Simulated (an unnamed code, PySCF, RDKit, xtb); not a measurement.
# Solving GeAsH, step by step

Task: start from the formula GeAsH, draw up candidate structures, narrow them down in stages, and characterise the one that lies lowest at 400 K.

The funnel: GFN2-xTB relaxations, single points with a density functional, relaxations at BLYP-D3(BJ)/def2-SVP, harmonic vibrations, and a last energy at a higher level. All values are calculated.

6 further runs of the same task are left out: 6 set aside as unsound or not needed.

## Step 1: Drawing up candidates

A program enumerates the bonding patterns with one Lewis structure each (two rings at most, one unusual centre or charged pair), with their diastereomers. O–O, O–halogen and N–halogen bonds and N–N–N chains are not drawn. That gives 3 candidates.

```tsv
label	SMILES	spin
c066	[GeH]#[As]	singlet
c304	[Ge]=[AsH]	triplet
c560	[Ge]=[AsH]	singlet
```

Candidates are built by distance geometry, with a force field where one applies, in up to four conformers (letters a to d). 2 starts with atoms placed at random are added, to find patterns that the rules miss.

## Step 2: Cheap relaxation of all starts

All 6 starts are relaxed the same way. One of them, c770 (atoms placed at random), in full:

File start.xyz:

```xyz
3
c770
As     1.437090    -0.224280     0.937880
Ge    -0.680920     0.120370     0.334900
H     -0.051690    -0.253630    -1.013760
```

The run is started by

```
$ xtb start.xyz --gfn 2 --opt
```

Output, cut to the lines that bear on the results:

```text
* xtb version 6.7.1
[...]
          :  # basis functions                  21          :
[...]
          :  # electrons                        10          :
[...]
          :  Hamiltonian                  GFN2-xTB          :
[...]
          :  net charge                          0          :
          :  unpaired electrons                  0          :
[...]
   *** convergence criteria satisfied after 18 iterations ***
[...]
   *** GEOMETRY OPTIMIZATION CONVERGED AFTER 11 ITERATIONS ***
[...]
   *** convergence criteria satisfied after 3 iterations ***
[...]
         ::                     SUMMARY                     ::
         :::::::::::::::::::::::::::::::::::::::::::::::::::::
         :: total energy              -4.775697374133 Eh    ::
         :: gradient norm              0.000047933436 Eh/a0 ::
         :: HOMO-LUMO gap              1.755882769972 eV    ::
         ::.................................................::
         :: SCC energy                -4.788262634511 Eh    ::
         :: -> isotropic ES           -0.005140724792 Eh    ::
         :: -> anisotropic ES          0.000448752697 Eh    ::
         :: -> anisotropic XC         -0.000309273852 Eh    ::
         :: -> dispersion             -0.001595600146 Eh    ::
         :: repulsion energy           0.012565260379 Eh    ::
         :: add. restraining           0.000000000000 Eh    ::
         :: total charge               0.000000000000 e     ::
         :::::::::::::::::::::::::::::::::::::::::::::::::::::
[...]
         5        2.0000           -0.3109505              -8.4614 (HOMO)
         6                         -0.2464230              -6.7055 (LUMO)
[...]
     #   Z          covCN         q      C6AA      α(0)
     1  33 As       1.920    -0.085   234.815    28.742
     2  32 Ge       0.954     0.139   284.863    36.094
     3   1 H        0.969    -0.054     4.191     3.199
[...]
     #   Z sym  total        # sym  WBO       # sym  WBO       # sym  WBO
 ---------------------------------------------------------------------------
     1  33 As   3.013 --     2 Ge   2.165     3 H    0.848
     2  32 Ge   2.314 --     1 As   2.165     3 H    0.149
     3   1 H    0.997 --     1 As   0.848     2 Ge   0.149
 ---------------------------------------------------------------------------
[...]
molecular dipole:
                 x           y           z       tot (Debye)
 q only:       -0.512       0.147       0.212
   full:       -1.130       0.261       0.111       2.961
molecular quadrupole (traceless):
[...]
          | TOTAL ENERGY               -4.775697374133 Eh   |
          | GRADIENT NORM               0.000047933436 Eh/α |
          | HOMO-LUMO GAP               1.755882769972 eV   |
           -------------------------------------------------
[...]
```

## Step 3: Distinct minima at GFN2-xTB

6 of the 6 relaxations converged; 3 ended on a minimum already found. 3 distinct structures remain:

```tsv
label	start	SMILES after	spin	energy (kcal/mol)
c770	random and drawn	[Ge]=[AsH]	singlet	0.0
c066a	drawn	[GeH]#[As]	singlet	13.0
c304a	drawn	[Ge][AsH] ‡	triplet	37.5
```

‡ marks the bonded skeleton alone, with all bonds drawn single: no Lewis structure was assigned that passes a check against the bond lengths.

GFN2-xTB has no spin polarisation, so it can't rank spin states and is rough for open shells.

## Step 4: Second filter: single points

A choice of the minima (the low ones first, few conformers of a pattern, up to a cap) and the lowest that fell apart get a single point at r2SCAN-D4/def2-SVP on the tight-binding geometry, and one at HF/STO-3G for comparison. The lowest singlets are also tried as triplets at the same geometry (label ending in t). The first, c770:

File input.yaml:

```yaml
crystal:
  periodic: [false, false, false]
  atoms:
    - {symbol: As, position_ang: [1.142928, -0.243264, 0.478097]}
    - {symbol: Ge, position_ang: [-1.019955, 0.262284, 0.726316]}
    - {symbol: H, position_ang: [0.581507, -0.376559, -0.945392]}
basis:
  gaussian: {orbitals: def2-SVP}
hamiltonian: {xc: r2scan, dispersion: d4}
scf: {lower_state_search: "off"}
output: {orbitals: {seedname: orbitals}}
```

The run is started by

```
$ dft run input.yaml --threads 1 --pin off --max-ram 2610MiB --events-out events.jsonl --progress --plain --runs-dir runs
```

Output, cut to the lines that bear on the results:

```text
Warning: RAYON_NUM_THREADS=1 ignored (pool sized by the plan → 1); use --threads N
Functional definition: r2SCAN
  name "r2SCAN"
[...]
772 factors; their error is unknown
[...]
mean field -117360.22668826 eV, -4312.9087811748 hartree, gradient 2.2e-6 eV, S^2 0.000000; 0 other end points of the search recorded, 0 dependent functions left out
reference -117360.22669504 eV, -4312.9087814239 hartree; 33, 33 occupied and 36, 36 virtual orbitals, 772 factors
Total energy: -117360.23909507 eV, -4312.9092371166 hartree
Checks for a lower state left out: stability, starts, cluster_reference, orbital_swaps, neighbouring_geometries, increment
```

Run time: 3.6 s. Hardware: 1 thread of AMD EPYC (Zen 3), shared host.

Relative energies in kcal/mol, each column from its lowest structure that stays in one piece:

```tsv
label	SMILES	spin	GFN2-xTB	HF/STO-3G	r2SCAN-D4/def2-SVP
c770	[Ge]=[AsH]	singlet	0.0	0.0	0.0
c066a	[GeH]#[As]	singlet	13.0	3.6	8.7
c304a	[Ge][AsH] ‡	triplet	37.5	5.0	28.2
c066at	[GeH]#[As]	triplet	–	–	58.8
```

‡ marks the bonded skeleton alone, with all bonds drawn single: no Lewis structure was assigned that passes a check against the bond lengths.

## Step 5: Third filter: density-functional geometries

3 candidates are relaxed at BLYP-D3(BJ)/def2-SVP (chosen among the lowest in one piece, with other spins of them). The first, c770:

File input.yaml:

```yaml
crystal:
  periodic: [false, false, false]
  atoms:
    - {symbol: As, position_ang: [1.142928, -0.243264, 0.478097]}
    - {symbol: Ge, position_ang: [-1.019955, 0.262284, 0.726316]}
    - {symbol: H, position_ang: [0.581507, -0.376559, -0.945392]}
basis:
  gaussian:
    orbitals: def2-SVP
total_charge: 0
hamiltonian:
  xc: {name: BLYP}
  dispersion: d3bj
scf:
  lower_state_search: "off"
relax:
  f_tol: 0.003
```

The run is started by

```
$ dft run input.yaml --threads 1 --pin off --max-ram 2610MiB --events-out events.jsonl --progress --plain --runs-dir runs
```

Output, cut to the lines that bear on the results:

```text
Warning: RAYON_NUM_THREADS=1 ignored (pool sized by the plan → 1); use --threads N
[...]
Functional definition: BLYP
  name "BLYP"
[...]
772 factors; their error is unknown
[...]
mean field -117363.61597263 eV, -4313.0333350780 hartree, gradient 2.9e-6 eV, S^2 0.000000; 0 other end points of the search recorded, 0 dependent functions left out
[...]
reference -117363.61620799 eV, -4313.0333437275 hartree; 33, 33 occupied and 36, 36 virtual orbitals, 772 factors
relax step   1: F+E_penalty+E_count = -117363.77536821 eV  Δ(F+E_penalty+E_count) = +0.000e0 eV  max|allowed force component| = 1.187e0 eV/Å  Δτ_max = 0.0000 Å  (17 SCF iters, accepted)
[...]
relax step   6: F+E_penalty+E_count = -117363.86225119 eV  Δ(F+E_penalty+E_count) = -1.732e-4 eV  max|allowed force component| = 7.367e-3 eV/Å  Δτ_max = 0.0093 Å  (19 SCF iters, accepted)
[...]
relax step   7: F+E_penalty+E_count = -117363.86225444 eV  Δ(F+E_penalty+E_count) = -3.252e-6 eV  max|allowed force component| = 5.192e-4 eV/Å  Δτ_max = 0.0006 Å  (13 SCF iters, accepted)
Total energy: -117363.86248958 eV, -4313.0423944090 hartree
Atom 0 at     1.264091    -0.261173     0.522754 Å, force    -0.000042    -0.000081    -0.000504 eV/Å
Atom 1 at    -0.962337     0.223877     0.579421 Å, force    -0.000250     0.000051    -0.000015 eV/Å
Atom 2 at     0.402726    -0.320243    -0.843154 Å, force     0.000292     0.000030     0.000519 eV/Å
Dipole moment:    -0.162611     0.045443     0.060481 e Å
Checks for a lower state left out: stability, starts, cluster_reference, orbital_swaps, neighbouring_geometries, increment
```

Wall time 16 s (1 thread of AMD EPYC (Zen 3), shared host).

Energy change by step (eV): 0.0000, -0.0551, -0.0757, -0.0834, -0.0867, -0.0869, -0.0869.

After the run. Bond lengths: As1–Ge2 2.279 Å, As1–H3 1.616 Å. Angles: Ge2–As1–H3 60.5°.

## Step 6: Ranking at BLYP-D3(BJ)/def2-SVP

```tsv
label	spin	r2SCAN-D4/def2-SVP (kcal/mol)	BLYP-D3(BJ)/def2-SVP, relaxed (kcal/mol)	time
c770	singlet	0.0	0.0	16 s
c066a	singlet	8.7	12.3	7.8 s
c304a	triplet	28.2	31.6	63 s
```

c770: Bond lengths: As1–Ge2 2.279 Å, As1–H3 1.616 Å. Angles: Ge2–As1–H3 60.5°.

c066a: Bond lengths: As1–Ge2 2.138 Å, Ge2–H3 1.552 Å. Angles: As1–Ge2–H3 180.0°.

c304a: Bond lengths: As1–Ge2 2.516 Å, As1–H3 1.559 Å. Angles: Ge2–As1–H3 96.3°.

## Step 7: Harmonic analysis of the finalists

The lowest few in one piece go on as finalists. Harmonic vibrations at BLYP-D3(BJ)/def2-SVP test each finalist and give the zero-point energy and the thermal terms. The first, c770:

File input.yaml:

```yaml
crystal:
  periodic: [false, false, false]
  atoms:
    - {symbol: As, position_ang: [1.264091, -0.261173, 0.522754]}
    - {symbol: Ge, position_ang: [-0.962337, 0.223877, 0.579421]}
    - {symbol: H, position_ang: [0.402726, -0.320243, -0.843154]}
basis:
  gaussian: {orbitals: def2-SVP}
hamiltonian: {xc: {name: BLYP}, dispersion: d3bj}
scf: {lower_state_search: "off"}
phonons: {}
```

The run is started by

```
$ dft run input.yaml --threads 1 --pin off --max-ram 2610MiB --events-out events.jsonl --progress --plain --runs-dir runs
```

Output, cut to the lines that bear on the results:

```text
Warning: RAYON_NUM_THREADS=1 ignored (pool sized by the plan → 1); use --threads N
[... 2 set-up lines as earlier in the session ...]
[...]
772 factors; their error is unknown
[...]
mean field -117363.70306579 eV, -4313.0365356926 hartree, gradient 8.3e-7 eV, S^2 0.000000; 0 other end points of the search recorded, 0 dependent functions left out
[...]
reference -117363.70330091 eV, -4313.0365443331 hartree; 33, 33 occupied and 36, 36 virtual orbitals, 772 factors
[...]
772 factors; their error is unknown
mean field -117363.70301491 eV, -4313.0365338229 hartree, gradient 2.5e-6 eV, S^2 0.000000; 0 other end points of the search recorded, 0 dependent functions left out
[...]
reference -117363.70325007 eV, -4313.0365424647 hartree; 33, 33 occupied and 36, 36 virtual orbitals, 772 factors
[...]
772 factors; their error is unknown
[...]
reference -117363.70329557 eV, -4313.0365441369 hartree; 33, 33 occupied and 36, 36 virtual orbitals, 772 factors
[...]
772 factors; their error is unknown
mean field -117363.70304002 eV, -4313.0365347455 hartree, gradient 1.1e-6 eV, S^2 0.000000; 0 other end points of the search recorded, 0 dependent functions left out
[...]
reference -117363.70327517 eV, -4313.0365433871 hartree; 33, 33 occupied and 36, 36 virtual orbitals, 772 factors
Total energy: -117363.86248766 eV, -4313.0423943382 hartree
Atom 0 at     1.264091    -0.261173     0.522754 Å, force    -0.000083    -0.000073    -0.000513 eV/Å
Atom 1 at    -0.962337     0.223877     0.579421 Å, force    -0.000220     0.000045    -0.000011 eV/Å
Atom 2 at     0.402726    -0.320243    -0.843154 Å, force     0.000303     0.000028     0.000524 eV/Å
Dipole moment:    -0.162611     0.045443     0.060481 e Å
Vibrations: 338.66 546.91 1772.36 cm⁻¹, zero-point energy 0.164771 eV
Checks for a lower state left out: stability, starts, cluster_reference, orbital_swaps, neighbouring_geometries, increment
```

Run time: 23 s. Hardware: 1 thread of AMD EPYC (Zen 3), shared host.

## Step 8: Zero-point energy and free-energy terms

At 400 K and 1 atm, ideal gas, rigid rotor and harmonic oscillator:

```tsv
label	SMILES	spin	point group	lowest mode (cm⁻¹)	zero-point (kcal/mol)	G − E (kcal/mol)
c770	[Ge]=[AsH]	singlet	Cs	339	3.8	-19.8
c066a	[GeH]#[As]	singlet	C∞v	254	4.2	-18.1
c304a	[Ge][AsH] ‡	triplet	Cs	228	4.0	-21.0
```

‡ marks the bonded skeleton alone, with all bonds drawn single: no Lewis structure was assigned that passes a check against the bond lengths.

## Step 9: Last filter: a higher level

Single points at CCSD(T)/def2-TZVPP on the refined geometries decide the order.

c770, CCSD(T)/def2-TZVPP:

Edit input.yaml of step 7 so:

```diff
@@ -7,5 +7,6 @@
 basis:
-  gaussian: {orbitals: def2-SVP}
-hamiltonian: {xc: {name: BLYP}, dispersion: d3bj}
-scf: {lower_state_search: "off"}
-phonons: {}
+  gaussian:
+    orbitals: def2-TZVPP
+correlation:
+  method: ccsd_t
+  frozen_orbitals: {H: 0, Ge: 9, As: 9}
```

The run is started by

```
$ dft run input.yaml --threads 1 --pin off --max-ram 2610MiB --events-out events.jsonl --progress --plain --runs-dir runs
```

Output, cut to the lines that bear on the results:

```text
Warning: RAYON_NUM_THREADS=1 ignored (pool sized by the plan → 1); use --threads N
Functional definition: HF
  name "HF"
[...]
721 factors; integrals over basis functions are off by at most 1.2e-3 eV
[...]
mean field -117284.43741998 eV, -4310.1235769374 hartree, gradient 2.5e-6 eV, S^2 0.000000; 0 other end points of the search recorded, 0 dependent functions left out; unrestricted orbitals would lower it
18 core orbitals not correlated: weight in the atoms' cores, before any rotation towards them, 1.000 or more for the frozen orbitals, at most 0.000 for the correlated occupied ones
reference -117284.43741998 eV, -4310.1235769374 hartree; 15, 15 occupied and 77, 77 virtual orbitals, 721 factors
second order -13.39921068 eV of doubles, -0.00000000 eV of singles
cycle   1  -12.94862820 eV  change    4.5e-1 eV  update   1.1e-1
[...]
cycle  12  -13.49528449 eV  change    1.7e-5 eV  update   7.7e-6
perturbative correction -0.67842149 eV, -0.0249315300 hartree
Total energy: -117298.61112596 eV, -4310.6444510248 hartree
```

Run time: 21 s. Hardware: 1 thread of AMD EPYC (Zen 3), shared host.

## Step 10: c066a at CCSD(T)/def2-TZVPP

File input.yaml:

```yaml
crystal:
  periodic: [false, false, false]
  atoms:
    - {symbol: As, position_ang: [0.000000, 0.000000, -1.942577]}
    - {symbol: Ge, position_ang: [0.000000, 0.000000, 0.195092]}
    - {symbol: H, position_ang: [0.000000, 0.000000, 1.747485]}
basis:
  gaussian: {orbitals: def2-TZVPP}
correlation: {method: ccsd_t, frozen_orbitals: {H: 0, Ge: 9, As: 9}}
```

The run is started by

```
$ dft run input.yaml --threads 1 --pin off --max-ram 2610MiB --events-out events.jsonl --progress --plain --runs-dir runs
```

Output, cut to the lines that bear on the results:

```text
Warning: RAYON_NUM_THREADS=1 ignored (pool sized by the plan → 1); use --threads N
[... 2 set-up lines as earlier in the session ...]
[...]
720 factors; integrals over basis functions are off by at most 1.4e-3 eV
[...]
mean field -117283.75428018 eV, -4310.0984720125 hartree, gradient 2.3e-6 eV, S^2 0.000000; 0 other end points of the search recorded, 0 dependent functions left out; unrestricted orbitals would lower it
18 core orbitals not correlated: weight in the atoms' cores, before any rotation towards them, 1.000 or more for the frozen orbitals, at most 0.000 for the correlated occupied ones
reference -117283.75428018 eV, -4310.0984720125 hartree; 15, 15 occupied and 77, 77 virtual orbitals, 720 factors
second order -13.84464858 eV of doubles, -0.00000000 eV of singles
cycle   1  -13.08745589 eV  change    7.6e-1 eV  update   1.3e-1
[...]
cycle  11  -13.74888222 eV  change   -6.5e-6 eV  update   5.6e-6
perturbative correction -0.75725391 eV, -0.0278285680 hartree
Total energy: -117298.26041631 eV, -4310.6315626828 hartree
```

It took 20 s on 1 thread of AMD EPYC (Zen 3), shared host.

For c770, c066a the log finds that unrestricted Hartree-Fock orbitals lie lower, a sign to watch the closed-shell reference there.

## Step 11: Free energies and the winner

Energies in kcal/mol from c770; G adds the thermal terms to the CCSD(T)/def2-TZVPP energy. The columns left of the relaxed level are at the tight-binding geometries.

```tsv
label	SMILES	spin	HF/STO-3G	r2SCAN-D4/def2-SVP	BLYP-D3(BJ)/def2-SVP	HF/def2-TZVPP	MP2/def2-TZVPP	CCSD(T)/def2-TZVPP	G	share at equilibrium	T1
c770	[Ge]=[AsH]	singlet	0.0	0.0	0.0	0.0	0.0	0.0	0.0	100.0 %	0.015
c066a	[GeH]#[As]	singlet	3.6	8.7	12.3	15.8	5.5	8.1	9.8	< 0.1 %	0.016
c304a	[Ge][AsH] ‡	triplet	5.0	28.2	31.6	6.7	38.1	34.1	33.0	< 0.1 %	0.016
```

‡ marks the bonded skeleton alone, with all bonds drawn single: no Lewis structure was assigned that passes a check against the bond lengths.

Lowest found: c770, `[Ge]=[AsH]`, a singlet of point group Cs. Bond lengths: As1–Ge2 2.279 Å, As1–H3 1.616 Å. Angles: Ge2–As1–H3 60.5°.

```xyz
3

As    1.2641   -0.2612    0.5228
Ge   -0.9623    0.2239    0.5794
H     0.4027   -0.3202   -0.8432
```

## Step 12: Density, orbitals and dipole (PBE0/def2-TZVPD)

File input.yaml:

```yaml
basis:
  gaussian:
    orbitals: def2-TZVPD
crystal:
  periodic: [false, false, false]
  atoms:
    - {symbol: As, position_ang: [1.264091, -0.261173, 0.522754]}
    - {symbol: Ge, position_ang: [-0.962337, 0.223877, 0.579421]}
    - {symbol: H, position_ang: [0.402726, -0.320243, -0.843154]}
output: {forces: true, orbitals: {seedname: orbitals}}
hamiltonian:
  xc: {name: PBE0}
```

The run is started by

```
$ dft run input.yaml --threads 1 --pin off --max-ram 2610MiB --events-out events.jsonl --progress --plain --runs-dir runs
```

Output, cut to the lines that bear on the results:

```text
Warning: RAYON_NUM_THREADS=1 ignored (pool sized by the plan → 1); use --threads N
Functional definition: PBE0
  name "PBE0"
[...]
914 factors; their error is unknown
[...]
mean field -117360.69053442 eV, -4312.9258272068 hartree, gradient 5.2e-5 eV, S^2 0.000000; 0 other end points of the search recorded, 0 dependent functions left out
[...]
reference -117360.69055702 eV, -4312.9258280373 hartree; 33, 33 occupied and 84, 84 virtual orbitals, 914 factors
Total energy: -117360.69055702 eV, -4312.9258280373 hartree
Atom 0 at     1.264091    -0.261173     0.522754 Å, force    -1.004795     0.181662    -0.183918 eV/Å
Atom 1 at    -0.962337     0.223877     0.579421 Å, force     0.942780    -0.217686    -0.093138 eV/Å
Atom 2 at     0.402726    -0.320243    -0.843154 Å, force     0.062015     0.036025     0.277056 eV/Å
Dipole moment:    -0.238223     0.065295     0.081413 e Å
```

It took 8.1 s on 1 thread of AMD EPYC (Zen 3), shared host.

## Step 13: Frequencies after a tight-binding relaxation (GFN2-xTB)

File start.xyz:

```xyz
3
c770
As     1.264091    -0.261173     0.522754
Ge    -0.962337     0.223877     0.579421
H      0.402726    -0.320243    -0.843154
```

The run is started by

```
$ xtb start.xyz --gfn 2 --ohess tight
```

Output, cut to the lines that bear on the results:

```text
* xtb version 6.7.1
[...]
          :  # basis functions                  21          :
[...]
          :  # electrons                        10          :
[...]
          :  Hamiltonian                  GFN2-xTB          :
[...]
          :  net charge                          0          :
          :  unpaired electrons                  0          :
[...]
   *** convergence criteria satisfied after 15 iterations ***
[...]
   *** GEOMETRY OPTIMIZATION CONVERGED AFTER 7 ITERATIONS ***
[...]
   *** convergence criteria satisfied after 3 iterations ***
[...]
         ::                     SUMMARY                     ::
         :::::::::::::::::::::::::::::::::::::::::::::::::::::
         :: total energy              -4.775697352112 Eh    ::
         :: gradient norm              0.000081686987 Eh/a0 ::
         :: HOMO-LUMO gap              1.754684565931 eV    ::
         ::.................................................::
         :: SCC energy                -4.788282003716 Eh    ::
         :: -> isotropic ES           -0.005136358536 Eh    ::
         :: -> anisotropic ES          0.000449598529 Eh    ::
         :: -> anisotropic XC         -0.000310822467 Eh    ::
         :: -> dispersion             -0.001595381194 Eh    ::
         :: repulsion energy           0.012584651604 Eh    ::
         :: add. restraining           0.000000000000 Eh    ::
         :: total charge              -0.000000000000 e     ::
         :::::::::::::::::::::::::::::::::::::::::::::::::::::
[...]
         5        2.0000           -0.3109564              -8.4616 (HOMO)
         6                         -0.2464729              -6.7069 (LUMO)
[...]
     #   Z          covCN         q      C6AA      α(0)
     1  33 As       1.920    -0.085   234.818    28.742
     2  32 Ge       0.954     0.139   284.863    36.094
     3   1 H        0.969    -0.054     4.188     3.198
[...]
molecular dipole:
                 x           y           z       tot (Debye)
 q only:       -0.511       0.147       0.213
   full:       -1.130       0.261       0.113       2.962
molecular quadrupole (traceless):
[...]
          | TOTAL ENERGY               -4.775697352111 Eh   |
          | TOTAL ENTHALPY             -4.765736944671 Eh   |
          | TOTAL FREE ENERGY          -4.796942636476 Eh   |
          | GRADIENT NORM               0.000081676216 Eh/α |
[...]
```

(Continued in part 2 of 2.)
